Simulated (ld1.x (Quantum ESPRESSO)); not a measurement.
**Pseudopotential generation for Au: TM, PBE**

Aim: build the potential from the settings below, then test how well it stands in for the atom: other configurations, scattering, ghost states and the plane-wave cutoff that it needs.

Method: ld1.x (Quantum ESPRESSO) 7.5, PBE, scalar-relativistic.

## Step 1: Settings

Typed settings, in words:

| Quantity | Value |
| --- | --- |
| element | gold (Au, Z = 79) |
| type | norm-conserving Troullier–Martins (Kleinman–Bylander form) |
| frozen core | [Kr] 4d10 4f14 |
| valence charge | 19 |
| reference configuration | 5s2 5p6 5d10 6s0 6p0 (charge +1) |
| partial waves | 5p (bound): rc 1.35 bohr; 5d (bound): rc 2.05 bohr; 5f channel at 0.25 Ry: rc 2.05 bohr; 5s (bound): rc 1.15 bohr |
| local potential | the s channel |
| core correction | a·sin(br)/r model core, default radius (core density twice the valence density) |

An earlier all-electron run gives the scale for the radii.

All-electron outer shells of the reference configuration (PBE, scalar-relativistic, ld1.x):

```tsv
shell	level (eV)	outermost node (bohr)	outermost maximum (bohr)
4d	-334.36	0.20	0.41
5s	-116.88	0.48	0.84
4f	-89.58	–	0.37
5p	-68.34	0.52	0.96
5d	-15.33	0.56	1.21
6s	-13.21	1.11	2.24
6p	-6.71	1.31	3.06
```

## Step 2: Generating the potential

Input file Au.in:

```
 &input
   title='Au', zed=79., rel=1, dft='PBE', iswitch=3,
   config='[Xe] 4f14 5d10 5f-2 6s0 6p0',
   nld=4, rlderiv=2.25, eminld=-11.0, emaxld=5.0, deld=0.04
 /
 &inputp
   pseudotype=2, tm=.true., lloc=0,
   nlcc=.true.,
   file_pseudopw='Au.UPF', file_wfcaegen='ae.wfc', file_wfcncgen='nc.wfc', file_beta='beta', file_chi='chi'
 /
4
5P  2  1   6.00   0.00  1.35  1.35  0.0
5D  3  2  10.00   0.00  2.05  2.05  0.0
5F  4  3  -2.00   0.25  2.05  2.05  0.0
5S  1  0   2.00   0.00  1.15  1.15  0.0
 &test
   configts(1)='5s2 5p6 5d10 6s0 6p0'
 /
```

On the command line:

```bash
ld1.x < Au.in > Au.out
```

The output, Au.out (without the banner and most projector matrices):

```text
     Program LD1 v.7.5
     --------------------------- All-electron run ----------------------------

     Au
     scalar relativistic calculation

     atomic number is 79.00
     dft =PBE   lsd =0 sic =0 latt =0  beta=0.20 tr2=1.0E-14
     Exchange-correlation= PBE
                           (   1   4   3   4   0   0   0)
     mesh =1279 r(mesh) = 100.03820 a.u. xmin = -7.00 dx = 0.01250
     1 Ry =  13.60569312 eV, c = 137.03599908

     n l     nl                  e(Ry)          e(Ha)          e(eV)
     1 0     1S 1( 2.00)     -5938.4762     -2969.2381    -80797.0841
     2 0     2S 1( 2.00)     -1048.2641      -524.1321    -14262.3597
     2 1     2P 1( 6.00)      -906.1551      -453.0776    -12328.8683
     3 0     3S 1( 2.00)      -247.8907      -123.9453     -3372.7244
     3 1     3P 1( 6.00)      -206.6805      -103.3402     -2812.0311
     4 0     4S 1( 2.00)       -54.2918       -27.1459      -738.6775
     4 1     4P 1( 6.00)       -40.7820       -20.3910      -554.8674
     3 2     3D 1(10.00)      -162.7070       -81.3535     -2213.7418
     5 0     5S 1( 2.00)        -8.5903        -4.2952      -116.8776
     5 1     5P 1( 6.00)        -5.0231        -2.5116       -68.3434
     4 2     4D 1(10.00)       -24.5747       -12.2873      -334.3554
     4 3     4F 1(14.00)        -6.5842        -3.2921       -89.5821
     5 2     5D 1(10.00)        -1.1266        -0.5633       -15.3279
     6 0     6S 1( 0.00)        -0.9710        -0.4855       -13.2112
     6 1     6P 1( 0.00)        -0.4933        -0.2467        -6.7121

     final scf error:  2.7E-15 reached in  32 iterations

     Etot =  -38023.059216 Ry,  -19011.529608 Ha, -517330.075284 eV

     Ekin =   42555.037056 Ry,   21277.518528 Ha,  578990.775020 eV
     Encl =  -94577.452851 Ry,  -47288.726425 Ha,-1286791.799840 eV
     Eh   =   14723.534594 Ry,    7361.767297 Ha,  200323.893373 eV
     Exc  =    -724.178015 Ry,    -362.089007 Ha,   -9852.943837 eV

     normalization and overlap integrals

     s(1S/1S) =  1.000000  <r> =   0.0169  <r2> =    0.0004  r(max) =   0.0104
     s(2S/2S) =  1.000000  <r> =   0.0711  <r2> =    0.0060  r(max) =   0.0604
     s(2P/2P) =  1.000000  <r> =   0.0642  <r2> =    0.0050  r(max) =   0.0501
     s(3S/3S) =  1.000000  <r> =   0.1838  <r2> =    0.0386  r(max) =   0.1704
     s(3P/3P) =  1.000000  <r> =   0.1851  <r2> =    0.0397  r(max) =   0.1683
     s(4S/4S) =  1.000000  <r> =   0.4070  <r2> =    0.1869  r(max) =   0.3841
     s(4P/4P) =  1.000000  <r> =   0.4335  <r2> =    0.2136  r(max) =   0.4038
     s(3D/3D) =  1.000000  <r> =   0.1677  <r2> =    0.0329  r(max) =   0.1378
     s(5S/5S) =  1.000000  <r> =   0.9275  <r2> =    0.9654  r(max) =   0.8441
     s(5P/5P) =  1.000000  <r> =   1.0737  <r2> =    1.3049  r(max) =   0.9565
     s(4D/4D) =  1.000000  <r> =   0.4584  <r2> =    0.2428  r(max) =   0.4088
     s(4F/4F) =  1.000000  <r> =   0.4987  <r2> =    0.3016  r(max) =   0.3746
     s(5D/5D) =  1.000000  <r> =   1.5751  <r2> =    2.9590  r(max) =   1.2129
     s(6S/6S) =  1.000000  <r> =   2.6436  <r2> =    7.9325  r(max) =   2.2379
     s(6P/6P) =  1.000000  <r> =   3.6529  <r2> =   15.2447  r(max) =   3.0589

     ------------------------ End of All-electron run ------------------------

     --------------------- Generating NC pseudopotential ---------------------

      Generating local pot.: lloc=0, matching radius rcloc =   1.1500

      Computing core charge for nlcc:

       r > 0.74 : true rho core
       r < 0.74 : rho core = a sin(br)/r    a=  54.10  b=   3.64

      Integrated core pseudo-charge :  14.45

      Wfc   5P  rcut= 1.357  Using Troullier-Martins method

      Wfc   5D  rcut= 2.025  Using Troullier-Martins method

      Wfc   5F  rcut= 2.025  Using Troullier-Martins method

     ------------------- End of pseudopotential generation -------------------

     [... the all-electron block is printed once more ...]


     Computing logarithmic derivative in   2.25201
     Computing logarithmic derivative in   2.25201
     Computing the partial wave expansion
       no projector for channel:   0
     R is outside the sphere for l=    1 j= 0.00
     R is outside the sphere for l=    2 j= 0.00
     R is outside the sphere for l=    3 j= 0.00

     ---------------------- Testing the pseudopotential ----------------------

     Au
     scalar relativistic calculation

     atomic number is 79.00   valence charge is 19.00
     dft =PBE   lsd =0 sic =0 latt =0  beta=0.20 tr2=1.0E-14
     mesh =1279 r(mesh) = 100.03820 xmin = -7.00 dx = 0.01250

     n l     nl             e AE (Ry)        e PS (Ry)    De AE-PS (Ry)
     1 0     5S   1( 2.00)       -8.59035       -8.59042        0.00007
     2 1     5P   1( 6.00)       -5.02315       -5.02318        0.00003
     3 2     5D   1(10.00)       -1.12658       -1.12659        0.00000
     2 0     6S   1( 0.00)       -0.97100       -0.99979        0.02879  !
     3 1     6P   1( 0.00)       -0.49333       -0.49694        0.00361

     eps = 6.2E-15  iter = 16

     Etot =  -38023.059216 Ry,  -19011.529608 Ha, -517330.075284 eV
     Etotps =  -315.191616 Ry,    -157.595808 Ha,   -4288.400407 eV

     Ekin =      86.201477 Ry,      43.100738 Ha,    1172.830837 eV
     Encl =    -556.977611 Ry,    -278.488805 Ha,   -7578.066445 eV
     Ehrt =     220.801222 Ry,     110.400611 Ha,    3004.153664 eV
     Ecxc =     -72.844364 Ry,     -36.422182 Ha,    -991.098061 eV
     (Ecc =     -41.753835 Ry,     -20.876918 Ha,    -568.089870 eV)
     Epseu=       7.627660 Ry,       3.813830 Ha,     103.779598 eV

     ---------------------- End of pseudopotential test ----------------------
```

It took 3.7 s on 1 thread of AMD EPYC 9R14, shared host. (Generation and the later configuration tests together.)

Partial waves on a coarse radial grid (AE all-electron, PS pseudo):

| r (bohr) | 5s AE | 5s PS | 5p AE | 5p PS |
| --- | --- | --- | --- | --- |
| 0.103 | 0.3047 | 0.0843 | 0.3027 | 0.0236 |
| 0.205 | 0.0124 | 0.1804 | 0.0416 | 0.0924 |
| 0.308 | -0.6796 | 0.3037 | -0.5691 | 0.2050 |
| 0.410 | -0.4274 | 0.4647 | -0.4827 | 0.3537 |
| 0.513 | 0.2224 | 0.6708 | -0.0111 | 0.5318 |
| 0.615 | 0.7843 | 0.8994 | 0.4806 | 0.7199 |
| 0.718 | 1.1206 | 1.1039 | 0.8466 | 0.8974 |
| 0.820 | 1.2421 | 1.2168 | 1.0535 | 1.0329 |
| 0.923 | 1.2172 | 1.2097 | 1.1319 | 1.1052 |
| 1.025 | 1.1086 | 1.1081 | 1.1180 | 1.1050 |
| 1.128 | 0.9613 | 0.9613 | 1.0472 | 1.0441 |
| 1.230 | 0.8077 | 0.8077 | 0.9472 | 0.9469 |
| 1.332 | 0.6629 | 0.6629 | 0.8356 | 0.8356 |
| 1.435 | 0.5336 | 0.5336 | 0.7230 | 0.7230 |
| 1.538 | 0.4238 | 0.4238 | 0.6170 | 0.6170 |
| 1.640 | 0.3341 | 0.3341 | 0.5220 | 0.5220 |
| 1.743 | 0.2606 | 0.2606 | 0.4373 | 0.4373 |
| 1.845 | 0.2026 | 0.2026 | 0.3647 | 0.3647 |
| 1.948 | 0.1562 | 0.1562 | 0.3020 | 0.3020 |
| 2.050 | 0.1202 | 0.1202 | 0.2495 | 0.2495 |
| 2.153 | 0.0920 | 0.0920 | 0.2051 | 0.2051 |
| 2.255 | 0.0704 | 0.0704 | 0.1684 | 0.1684 |
| 2.358 | 0.0536 | 0.0536 | 0.1377 | 0.1377 |
| 2.460 | 0.0408 | 0.0408 | 0.1125 | 0.1125 |
| 2.562 | 0.0310 | 0.0310 | 0.0918 | 0.0918 |
| 2.665 | 0.0235 | 0.0235 | 0.0746 | 0.0746 |

## Step 3: Testing the new file in other configurations

Input file Au.test.in:

```
 &input
   title='Au', zed=79., rel=1, dft='PBE', iswitch=2,
   config='[Xe] 4f14 5d10 5f-2 6s0 6p0'
 /
 &test
   file_pseudo='Au.UPF', nconf=8,
   configts(1)='5s2 5p6 5d10 6s0 6p0',
   configts(2)='5s2 5p6 5d10 6s1 6p0',
   configts(3)='5s2 5p6 5d9 6s0 6p0',
   configts(4)='5s2 5p6 5d8 6s0 6p0',
   configts(5)='5s2 5p6 5d9 6s1 6p1',
   configts(6)='5s1 5p6 5d10 6s1 6p0',
   configts(7)='5s2 5p6 5d10 6s0 6p1',
   configts(8)='5s2 5p6 5d10 6s0.5 6p0'
 /
```

On the command line:

```bash
ld1.x < Au.test.in > Au.test.out
```

Au.test.out, the pseudopotential blocks:

```text
     ---------------------- Testing the pseudopotential ----------------------

     Au
     scalar relativistic calculation

     atomic number is 79.00   valence charge is 19.00
     dft =PBE   lsd =0 sic =0 latt =0  beta=0.20 tr2=1.0E-14
     mesh =1279 r(mesh) = 100.03820 xmin = -7.00 dx = 0.01250

     n l     nl             e AE (Ry)        e PS (Ry)    De AE-PS (Ry)
     1 0     5S   1( 2.00)       -8.59035       -8.59042        0.00007
     2 1     5P   1( 6.00)       -5.02315       -5.02318        0.00003
     3 2     5D   1(10.00)       -1.12658       -1.12659        0.00000
     2 0     6S   1( 0.00)       -0.97100       -0.99979        0.02879  !
     3 1     6P   1( 0.00)       -0.49333       -0.49694        0.00361

     eps = 7.4E-15  iter = 21

     Etot =  -38023.059215 Ry,  -19011.529608 Ha, -517330.075283 eV
     Etotps =  -315.191621 Ry,    -157.595810 Ha,   -4288.400465 eV

     Ekin =      86.201472 Ry,      43.100736 Ha,    1172.830780 eV
     Encl =    -556.977611 Ry,    -278.488806 Ha,   -7578.066452 eV
     Ehrt =     220.801222 Ry,     110.400611 Ha,    3004.153671 eV
     Ecxc =     -72.844364 Ry,     -36.422182 Ha,    -991.098061 eV
     (Ecc =     -41.753835 Ry,     -20.876918 Ha,    -568.089870 eV)
     Epseu=       7.627660 Ry,       3.813830 Ha,     103.779598 eV

     ---------------------- End of pseudopotential test ----------------------

     ---------------------- Testing the pseudopotential ----------------------

     Au
     [...]
     n l     nl             e AE (Ry)        e PS (Ry)    De AE-PS (Ry)
     1 0     5S   1( 2.00)       -7.96492       -7.95247       -0.01245  !
     2 1     5P   1( 6.00)       -4.39388       -4.38287       -0.01101  !
     3 2     5D   1(10.00)       -0.50544       -0.49713       -0.00831  !
     2 0     6S   1( 1.00)       -0.42349       -0.44170        0.01821  !
     3 1     6P   1( 0.00)       -0.05661       -0.05527       -0.00134

     eps = 8.5E-15  iter = 19

     Etot =  -38023.750735 Ry,  -19011.875368 Ha, -517339.483889 eV
     Etotps =  -315.906796 Ry,    -157.953398 Ha,   -4298.130918 eV
     dEtot_ae =      -0.691520 Ry
     dEtot_ps =      -0.715175 Ry,   Delta E=       0.023655 Ry

     [...]
     ---------------------- End of pseudopotential test ----------------------

     ---------------------- Testing the pseudopotential ----------------------

     Au
     [...]
     n l     nl             e AE (Ry)        e PS (Ry)    De AE-PS (Ry)
     1 0     5S   1( 2.00)       -9.55530       -9.55487       -0.00043
     2 1     5P   1( 6.00)       -5.97514       -5.97497       -0.00017
     3 2     5D   1( 9.00)       -2.00902       -2.00899       -0.00003
     2 0     6S   1( 0.00)       -1.67262       -1.71121        0.03859  !
     3 1     6P   1( 0.00)       -1.07406       -1.08084        0.00678  !

     eps = 4.5E-15  iter = 24

     Etot =  -38021.500442 Ry,  -19010.750221 Ha, -517308.867094 eV
     Etotps =  -313.632637 Ry,    -156.816319 Ha,   -4267.189419 eV
     dEtot_ae =       1.558773 Ry
     dEtot_ps =       1.558983 Ry,   Delta E=      -0.000210 Ry

     [...]
     ---------------------- End of pseudopotential test ----------------------

     ---------------------- Testing the pseudopotential ----------------------

     Au
     [...]
     n l     nl             e AE (Ry)        e PS (Ry)    De AE-PS (Ry)
     1 0     5S   1( 2.00)      -10.63193      -10.63111       -0.00082
     2 1     5P   1( 6.00)       -7.03233       -7.03213       -0.00020
     3 2     5D   1( 8.00)       -2.98610       -2.98603       -0.00007
     2 0     6S   1( 0.00)       -2.44533       -2.49561        0.05028  !
     3 1     6P   1( 0.00)       -1.73688       -1.74780        0.01091  !

     eps = 3.7E-15  iter = 22

     Etot =  -38019.010518 Ry,  -19009.505259 Ha, -517274.989952 eV
     Etotps =  -311.142204 Ry,    -155.571102 Ha,   -4233.305346 eV
     dEtot_ae =       4.048697 Ry
     dEtot_ps =       4.049417 Ry,   Delta E=      -0.000719 Ry

     [...]
     ---------------------- End of pseudopotential test ----------------------

     ---------------------- Testing the pseudopotential ----------------------

     Au
     [...]
     n l     nl             e AE (Ry)        e PS (Ry)    De AE-PS (Ry)
     1 0     5S   1( 2.00)       -8.33706       -8.31946       -0.01761  !
     2 1     5P   1( 6.00)       -4.75440       -4.73925       -0.01515  !
     3 2     5D   1( 9.00)       -0.80785       -0.79680       -0.01105  !
     2 0     6S   1( 1.00)       -0.59863       -0.62125        0.02262  !
     3 1     6P   1( 1.00)       -0.15364       -0.15281       -0.00083

     eps = 7.7E-16  iter = 19

     Etot =  -38023.199732 Ry,  -19011.599866 Ha, -517331.987110 eV
     Etotps =  -315.364586 Ry,    -157.682293 Ha,   -4290.753783 eV
     dEtot_ae =      -0.140517 Ry
     dEtot_ps =      -0.172966 Ry,   Delta E=       0.032449 Ry

     [...]
     ---------------------- End of pseudopotential test ----------------------

     ---------------------- Testing the pseudopotential ----------------------

     Au
     [...]
     n l     nl             e AE (Ry)        e PS (Ry)    De AE-PS (Ry)
     1 0     5S   1( 1.00)       -9.01718       -9.01522       -0.00196
     2 1     5P   1( 6.00)       -5.39879       -5.39299       -0.00580  !
     3 2     5D   1(10.00)       -1.37840       -1.36664       -0.01177  !
     2 0     6S   1( 1.00)       -1.06590       -1.09734        0.03144  !
     3 1     6P   1( 0.00)       -0.54479       -0.54591        0.00112

     eps = 1.0E-15  iter = 15

     Etot =  -38015.281439 Ry,  -19007.640719 Ha, -517224.253242 eV
     Etotps =  -307.438143 Ry,    -153.719071 Ha,   -4182.909028 eV
     dEtot_ae =       7.777777 Ry
     dEtot_ps =       7.753478 Ry,   Delta E=       0.024299 Ry

     [...]
     ---------------------- End of pseudopotential test ----------------------

     ---------------------- Testing the pseudopotential ----------------------

     Au
     [...]
     n l     nl             e AE (Ry)        e PS (Ry)    De AE-PS (Ry)
     1 0     5S   1( 2.00)       -8.12620       -8.12308       -0.00312
     2 1     5P   1( 6.00)       -4.55722       -4.55431       -0.00291
     3 2     5D   1(10.00)       -0.66180       -0.65927       -0.00253
     2 0     6S   1( 0.00)       -0.53951       -0.56347        0.02396  !
     3 1     6P   1( 1.00)       -0.13377       -0.13458        0.00081

     eps = 7.6E-16  iter = 18

     Etot =  -38023.364987 Ry,  -19011.682494 Ha, -517334.235522 eV
     Etotps =  -315.499624 Ry,    -157.749812 Ha,   -4292.591071 eV
     dEtot_ae =      -0.305772 Ry
     dEtot_ps =      -0.308004 Ry,   Delta E=       0.002232 Ry

     [...]
     ---------------------- End of pseudopotential test ----------------------

     ---------------------- Testing the pseudopotential ----------------------

     Au
     [...]
     n l     nl             e AE (Ry)        e PS (Ry)    De AE-PS (Ry)
     1 0     5S   1( 2.00)       -8.26610       -8.25952       -0.00658  !
     2 1     5P   1( 6.00)       -4.69707       -4.69129       -0.00578  !
     3 2     5D   1(10.00)       -0.80563       -0.80134       -0.00429
     2 0     6S   1( 0.50)       -0.68907       -0.71241        0.02334  !
     3 1     6P   1( 0.00)       -0.26240       -0.26319        0.00078

     eps = 7.0E-15  iter = 19

     Etot =  -38023.473458 Ry,  -19011.736729 Ha, -517335.711334 eV
     Etotps =  -315.619034 Ry,    -157.809517 Ha,   -4294.215723 eV
     dEtot_ae =      -0.414242 Ry
     dEtot_ps =      -0.427414 Ry,   Delta E=       0.013172 Ry

     [...]
     ---------------------- End of pseudopotential test ----------------------
```

Excitation and ionisation energies from 5s2 5p6 5d10 6s0 6p0, with the error of the potential.

| valence configuration | charge | ΔE all-electron (eV) | error AE − PS (meV) |
| --- | --- | --- | --- |
| 5s2 5p6 5d10 6s1 6p0 | 0 | -9.409 | +322 |
| 5s2 5p6 5d9 6s0 6p0 | +2 | 21.208 | -2.9 |
| 5s2 5p6 5d8 6s0 6p0 | +3 | 55.085 | -9.8 |
| 5s2 5p6 5d9 6s1 6p1 | 0 | -1.912 | +441 |
| 5s1 5p6 5d10 6s1 6p0 | +1 | 105.822 | +331 |
| 5s2 5p6 5d10 6s0 6p1 | 0 | -4.160 | +30 |
| 5s2 5p6 5d10 6s0.5 6p0 | +0.5 | -5.636 | +179 |

## Step 4: Scattering by logarithmic derivatives

Taken from the files of the generation run. The phase is arctan(r·u′/u) with u = r·R, unwrapped, with energies in Ry. A pole is an energy at which the radial function vanishes at the test radius. The pseudo phase is shifted by a multiple of π to meet the all-electron one at the reference energy. Levels narrower than the energy grid can be missing from the poles. The last column is the largest difference on the grid between −1 and +1 Ry.

| channel | radius (bohr) | reference (Ry) | poles AE | poles PS | window around the reference with phases within 0.05 rad (Ry) | largest difference near zero (rad) |
| --- | --- | --- | --- | --- | --- | --- |
| s | 2.25 | -8.59 | -8.56, 2.65 | -8.56, 2.30 | below -1.6 | 0.135 |
| p | 2.25 | -5.02 | -4.90, 4.97 | -4.90, 4.74 | below 0.2 | 0.069 |
| d | 2.25 | -1.13 | -0.43 | -0.43 | the whole range | 0.001 |
| f | 2.25 | 0.25 | -6.58, 4.27 | 4.22 | above -6.6 | 0.000 |

Phases (rad) along the scan:

```
E (Ry)    s AE    s PS    f AE    f PS
-11.00   1.420   1.420   1.441  -1.701
-10.52   1.415   1.415   1.438  -1.703
-10.04   1.409   1.409   1.435  -1.706
 -9.56   1.401   1.401   1.432  -1.709
 -9.08   1.385   1.385   1.429  -1.713
 -8.60  -1.244  -1.246   1.425  -1.716
 -8.12  -1.729  -1.729   1.421  -1.720
 -7.64  -1.746  -1.746   1.417  -1.724
 -7.16  -1.757  -1.757   1.412  -1.729
 -6.68  -1.768  -1.768   1.403  -1.734
 -6.20  -1.780  -1.780  -1.738  -1.739
 -5.72  -1.794  -1.794  -1.745  -1.746
 -5.24  -1.810  -1.810  -1.752  -1.752
 -4.76  -1.829  -1.829  -1.760  -1.760
 -4.28  -1.852  -1.853  -1.768  -1.769
 -3.80  -1.883  -1.885  -1.778  -1.778
 -3.32  -1.924  -1.927  -1.790  -1.790
 -2.84  -1.984  -1.989  -1.804  -1.804
 -2.36  -2.076  -2.086  -1.820  -1.820
 -1.88  -2.237  -2.261  -1.840  -1.841
 -1.40  -2.564  -2.630  -1.866  -1.866
 -0.92  -3.224  -3.359  -1.900  -1.900
 -0.44  -3.919  -4.019  -1.948  -1.948
  0.04  -4.275  -4.334  -2.019  -2.019
  0.52  -4.450  -4.489  -2.139  -2.139
  1.00  -4.550  -4.580  -2.373  -2.374
  1.48  -4.615  -4.641  -2.912  -2.916
  1.96  -4.662  -4.686  -3.758  -3.765
  2.44  -4.698  -4.723  -4.252  -4.258
  2.92  -4.729  -4.754  -4.472  -4.477
  3.40  -4.756  -4.784  -4.590  -4.594
  3.88  -4.781  -4.814  -4.666  -4.671
  4.36  -4.807  -4.846  -4.723  -4.728
  4.84  -4.834  -4.884  -4.771  -4.777
```

## Step 5: Cutoff and ghost test in a Bessel basis

A separate test, outside the generator: the pseudo-atom's Hamiltonian at the reference potential is diagonalised in spherical Bessel functions j_l(qr) that vanish at 20 bohr, with q² up to the cutoff.

All-electron valence levels (Ry): 5p -5.0232, 6p -0.4933, 5d -1.1266, 5s -8.5904, 6s -0.9710. The lowest levels of each channel (Ry) by cutoff; the last column sums, over occupied levels, occupation times the distance from the level at 400 Ry. A positive value at high cutoff is not a bound level.

```
cutoff (Ry)     p #1     p #2     d #1     f #1     s #1     s #2  Σ f·Δε (mRy)
          8  -3.5154  -0.3778  -0.4400  -0.0483  -7.3795  -0.8403       18334.7
         15  -4.7586  -0.4681  -0.7770  -0.0483  -7.4541  -0.8789        7356.0
         25  -4.9358  -0.4897  -1.0564  -0.0484  -7.9183  -0.9077        2570.9
         35  -4.9537  -0.4905  -1.1200  -0.0484  -8.3516  -0.9583         960.8
         50  -5.0050  -0.4944  -1.1265  -0.0484  -8.5247  -0.9918         242.0
         70  -5.0207  -0.4967  -1.1266  -0.0484  -8.5332  -0.9943         130.0
        100  -5.0221  -0.4969  -1.1266  -0.0484  -8.5757  -0.9974          36.4
        120  -5.0230  -0.4969  -1.1266  -0.0484  -8.5866  -0.9991           9.0
        180  -5.0232  -0.4969  -1.1266  -0.0484  -8.5891  -0.9996           2.7
        200  -5.0232  -0.4969  -1.1266  -0.0484  -8.5900  -0.9997           0.9
        260  -5.0232  -0.4969  -1.1266  -0.0484  -8.5903  -0.9998           0.2
        400  -5.0232  -0.4969  -1.1266  -0.0484  -8.5904  -0.9998           0.0
```

The sum stays within 10 mRy from 120 Ry and within 1 mRy from 200 Ry. The sum leaves out empty levels, which can need more. Ghost test: no level below the all-electron spectrum of its channel (p, d, f, s tested).

## Step 6: Outcome

| quantity | value |
| --- | --- |
| cutoffs for 10 and 1 mRy, occupied levels | 120 Ry and 200 Ry |
| bound ghosts | none found |
| largest test error (AE − PS) | +441 meV, for 5s2 5p6 5d9 6s1 6p1 |
| largest phase difference near zero energy, channels read | 0.135 rad |

The worst unpolarised test, 5s2 5p6 5d9 6s1 6p1, is off by 441 meV on 1.9 eV; by total energies transferability rates as poor. It counts as hard, with 120 Ry needed at the looser tolerance. The slowest occupied level is 5s: taken alone it needs 200 Ry to come within 1 mRy, against 110 Ry for 5p. No bound ghost shows below the valence levels. Of the channels read, s scatters worst near zero energy, by up to 0.14 rad. All of this concerns the isolated atom, not yet a solid.
